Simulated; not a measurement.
# SnSiH6O (SMILES [SiH3][O][SnH3]): PBE-QIDH/def2-SVP (core potential)

Aim: the electronic atomisation energy of SnSiH6O at PBE-QIDH/def2-SVP (core potential), from 5 runs. 

Program for the calculation: unnamed code.

70 further runs of the same task are left out: 70 set aside as unsound or not needed.

## (1) The structure to begin with

SnSiH6O: 9 atoms, total charge 0, spin state singlet. As SMILES, `[SiH3][O][SnH3]`. The shape is that of a PBE0-D4/def2-TZVP optimisation.

Bond lengths: Si1–O2 1.627 Å, O2–Sn3 1.963 Å, Si1–H4 1.492 Å, Si1–H5 1.486 Å, Si1–H6 1.492 Å, Sn3–H7 1.699 Å, Sn3–H8 1.705 Å, Sn3–H9 1.705 Å. Some angles: Si1–O2–Sn3 136.6°, O2–Si1–H4 111.4°, O2–Si1–H5 109.0°, O2–Si1–H6 111.4°, O2–Sn3–H7 103.7°, O2–Sn3–H8 106.7°, O2–Sn3–H9 106.7°, H4–Si1–H5 108.8°, H4–Si1–H6 107.4°, H5–Si1–H6 108.8°.

## (2) A single-point energy at PBE-QIDH/def2-SVP (core potential)

Contents of input.yaml:

```yaml
crystal:
  periodic: [false, false, false]
  atoms:
    - symbol: Si
      position_ang: [-0.707500, 1.106300, -0.961800]
    - symbol: O
      position_ang: [0.549600, 0.232700, -0.411000]
    - symbol: Sn
      position_ang: [0.837100, -1.145700, 0.956400]
    - symbol: H
      position_ang: [-1.786000, 0.228100, -1.502000]
    - symbol: H
      position_ang: [-0.233000, 2.004100, -2.046400]
    - symbol: H
      position_ang: [-1.309600, 1.937400, 0.121200]
    - symbol: H
      position_ang: [2.493700, -1.499800, 0.829900]
    - symbol: H
      position_ang: [-0.166000, -2.460900, 0.544700]
    - symbol: H
      position_ang: [0.410100, -0.448400, 2.452000]
basis:
  gaussian: {orbitals: def2-SVP}
hamiltonian: {xc: {name: PBE-QIDH}}
correlation: {frozen_orbitals: {H: 0, O: 1, Si: 5, Sn: 4}}
accuracy: high
output: {orbitals: {seedname: orbitals}}
```

The run is started by

```bash
$ dft run input.yaml --threads 1 --pin off --max-ram 3480MiB --events-out events.jsonl --progress --plain --runs-dir runs
```

Log:

```text
Warning: RAYON_NUM_THREADS=1 ignored (pool sized by the plan → 1); use --threads N
Functional definition: PBE-QIDH
  name "PBE-QIDH"
  parameter a = 3^(-1/3)
  parameter c = 1/3
  exchange = (1 - a)*pbe_x + a*exact_x
  correlation = (1 - c)*pbe_c + c*(mp2_os + mp2_ss)
2073 factors; integrals over basis functions are off by at most 8.6e-9 eV
mean field evaluation 1: about -15826.3723 eV, gradient 4.0e1 eV
mean field evaluation 2: about -15826.4432 eV, gradient 4.0e1 eV
mean field evaluation 4: about -15829.4597 eV, gradient 2.1e0 eV
mean field evaluation 8: about -15829.4799 eV, gradient 7.1e-2 eV
mean field evaluation 16: about -15829.4800 eV, gradient 3.9e-6 eV
mean field -15829.47996231 eV, -581.7226590079 hartree, gradient 1.7e-8 eV, S^2 0.000000; 0 other end points of the search recorded, 0 dependent functions left out
10 core orbitals not correlated: weight in the atoms' cores, before any rotation towards them, 1.000 or more for the frozen orbitals, at most 0.000 for the correlated occupied ones
reference -15829.47996357 eV, -581.7226590543 hartree; 15, 15 occupied and 63, 63 virtual orbitals, 2073 factors
second order -12.64331644 eV of doubles, -0.00000000 eV of singles
Total energy: -15833.69440238 eV, -581.8775368241 hartree
```

It took 7.5 s on 1 thread of Intel Xeon 6975P-C (Granite Rapids), shared host; peak memory 0.33 GiB.

## (3) The H atom

Contents of input.yaml:

```yaml
crystal:
  periodic: [false, false, false]
  atoms:
    - symbol: H
      position_ang: [0.000000, 0.000000, 0.000000]
basis:
  gaussian: {orbitals: def2-SVP}
magnetization: {spin_polarized: true, initial_magnetization: 1}
hamiltonian: {xc: {name: PBE-QIDH}}
correlation: {frozen_orbitals: {H: 0}}
accuracy: high
```

Run the same way, it converges to -0.50124 Eh (log not shown).

## (4) The O atom at the same level

Contents of molecule.yaml:

```yaml
basis:
  gaussian:
    orbitals: def2-SVP
crystal:
  periodic: [false, false, false]
  atoms:
    - {symbol: O, position_ang: [0.000000, 0.000000, 0.000000]}
total_charge: 0
magnetization:
  spin_polarized: true
  initial_magnetization: 2
hamiltonian:
  xc: {name: PBE-QIDH}
correlation:
  frozen_orbitals: {O: 1}
accuracy: high
```

The run is started by

```bash
$ dft run molecule.yaml --threads 1 --pin off --max-ram 3480MiB --events-out events.jsonl --progress --plain --runs-dir runs
```

Log:

```text
Warning: RAYON_NUM_THREADS=1 ignored (pool sized by the plan → 1); use --threads N
[... 6 set-up lines as earlier in the session ...]
95 factors; integrals over basis functions are off by at most 1.2e-9 eV
mean field evaluation 1: about -2037.0562 eV, gradient 5.3e0 eV
mean field evaluation 2: about -2037.0566 eV, gradient 5.3e0 eV
mean field evaluation 4: about -2037.1677 eV, gradient 3.7e-1 eV
mean field evaluation 8: about -2037.1685 eV, gradient 2.0e-3 eV
mean field evaluation 16: about -2037.1685 eV, gradient 2.0e-8 eV
mean field -2037.16849605 eV, -74.8645613876 hartree, gradient 2.0e-8 eV, S^2 2.003611; 0 other end points of the search recorded, 0 dependent functions left out
1 core orbitals not correlated: weight in the atoms' cores, before any rotation towards them, 1.000 or more for the frozen orbitals, at most 0.000 for the correlated occupied ones
reference -2037.16849625 eV, -74.8645613948 hartree; 4, 2 occupied and 9, 11 virtual orbitals, 95 factors
second order -3.03555989 eV of doubles, -0.00000000 eV of singles
Total energy: -2038.18034955 eV, -74.9017463176 hartree
```

Wall time 0.22 s (1 thread of Intel Xeon 6975P-C (Granite Rapids), shared host).

## (5) The Si atom at the same level

Contents of run.yaml:

```yaml
crystal:
  periodic: [false, false, false]
  atoms:
    - {symbol: Si, position_ang: [0.000000, 0.000000, 0.000000]}
basis:
  gaussian: {orbitals: def2-SVP}
magnetization: {spin_polarized: true, initial_magnetization: 2}
hamiltonian: {xc: {name: PBE-QIDH}}
correlation: {frozen_orbitals: {Si: 5}}
accuracy: high
```

Run the same way, it converges to -289.05768 Eh (log not shown).

## (6) The Sn atom

Contents of job.yaml:

```yaml
crystal:
  periodic: [false, false, false]
  atoms:
    - {symbol: Sn, position_ang: [0.000000, 0.000000, 0.000000]}
basis:
  gaussian:
    orbitals: def2-SVP
correlation:
  frozen_orbitals: {Sn: 4}
total_charge: 0
hamiltonian:
  xc: {name: PBE-QIDH}
accuracy: high
magnetization:
  spin_polarized: true
  initial_magnetization: 2
```

Run the same way, it converges to -213.97825 Eh (log not shown).

## (7) Outcome

Level: PBE-QIDH/def2-SVP (core potential), 10 core orbitals frozen.

| quantity | value |
| --- | --- |
| molecule: total energy | -581.87754 Eh |
| molecule: HOMO energy (SCF part's orbitals) | -10.49 eV |
| molecule: LUMO energy (SCF part's orbitals) | 1.20 eV |
| molecule: HOMO–LUMO gap (SCF part's orbitals) | 11.69 eV |
| H atom: total energy | -0.50124 Eh |
| H atom: ⟨S²⟩ | 0.750 |
| O atom: total energy | -74.90175 Eh |
| O atom: ⟨S²⟩ | 2.004 |
| Si atom: total energy | -289.05768 Eh |
| Si atom: ⟨S²⟩ | 2.006 |
| Sn atom: total energy | -213.97825 Eh |
| Sn atom: ⟨S²⟩ | 2.006 |
| electronic atomisation energy | 25.372 eV |

What this shows: Taking the molecule apart into free atoms costs 25.37 eV (2448 kJ/mol), before zero-point energy and without spin-orbit coupling.
